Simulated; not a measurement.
# BaTiS3: the cost of one run

Computed with an electronic-structure code (DFT PBE, scalar-relativistic, plane waves, PAW, unless a step's input says otherwise).

## Step 1: The system as given

It takes space group P4mm (No. 99, tetragonal). Conventional cell: a = 4.714 Å, b = 4.714 Å, c = 4.773 Å, α = 90.00°, β = 90.00°, γ = 90.00°. Around Ba (site symmetry 4mm) lie 12 S at 3.30 to 3.41 Å. Ti (site symmetry 4mm) is surrounded by 6 S at 2.20 to 2.58 Å. S (site symmetry 4mm) has 2 Ti at 2.20 to 2.58 Å in its first shell of neighbours. S (site symmetry 2mm) is surrounded by 2 Ti at 2.36 Å and 4 Ba at 3.30 to 3.41 Å.

Structure file:

```cif
data_structure
_symmetry_space_group_name_H-M 'P4mm'
_symmetry_Int_Tables_number 99
_cell_length_a 4.7136
_cell_length_b 4.7136
_cell_length_c 4.7727
_cell_angle_alpha 90.000
_cell_angle_beta 90.000
_cell_angle_gamma 90.000
_cell_volume 106.04
loop_
_atom_site_label
_atom_site_type_symbol
_atom_site_symmetry_multiplicity
_atom_site_Wyckoff_symbol
_atom_site_fract_x
_atom_site_fract_y
_atom_site_fract_z
_atom_site_occupancy
Ba1 Ba 1 a 0.00000 0.00000 0.00000 1
Ti1 Ti 1 b 0.50000 0.50000 0.51500 1
S1 S 1 b 0.50000 0.50000 0.97500 1
S2 S 2 c 0.00000 0.50000 0.48500 1
```

This is candidate A: tetragonal perovskite type (P4mm, No. 99).

(A quick probe on a coarse mesh, which set the mesh and smearing, is not shown.)

## Step 3: Coarse relaxation (candidate A)

input.yaml reads:

```yaml
crystal:
  lattice:
    - [4.7136438769, 0.0, 0.0]
    - [0.0, 4.7136438769, 0.0]
    - [0.0, 0.0, 4.7727120959]
  atoms:
    - { symbol: Ba, position: [0.0, 0.0, 0.0] }
    - { symbol: Ti, position: [0.5, 0.5, 0.515] }
    - { symbol: S, position: [0.5, 0.5, 0.975] }
    - { symbol: S, position: [0.0, 0.5, 0.485] }
    - { symbol: S, position: [0.5, 0.0, 0.485] }
basis:
  ecutwfc: 420
kpoints:
  mp_grid: { grid: [4, 4, 4] }
hamiltonian:
  xc: pbe
scf:
  occupations: { method: gaussian, width: 0.1 }
  lower_state_search: "off"
output:
  forces: true
  stress: true
  eigenvalues: true
relax:
  adjacent_minimum: "off"
  f_tol: 0.04
  max_steps: 70
  cell: { stress_tol: 0.4 }
```

Run with:

```console
> dft run input.yaml --threads 1 --pin off --max-ram 2560MiB --backend cpu --events-out ev --progress --plain --runs-dir out
```

Q: Estimate wall time and peak memory on 1 thread of Intel Xeon 6975P-C (Granite Rapids), shared host.

About 23 s, with a peak of 0.41 GiB.
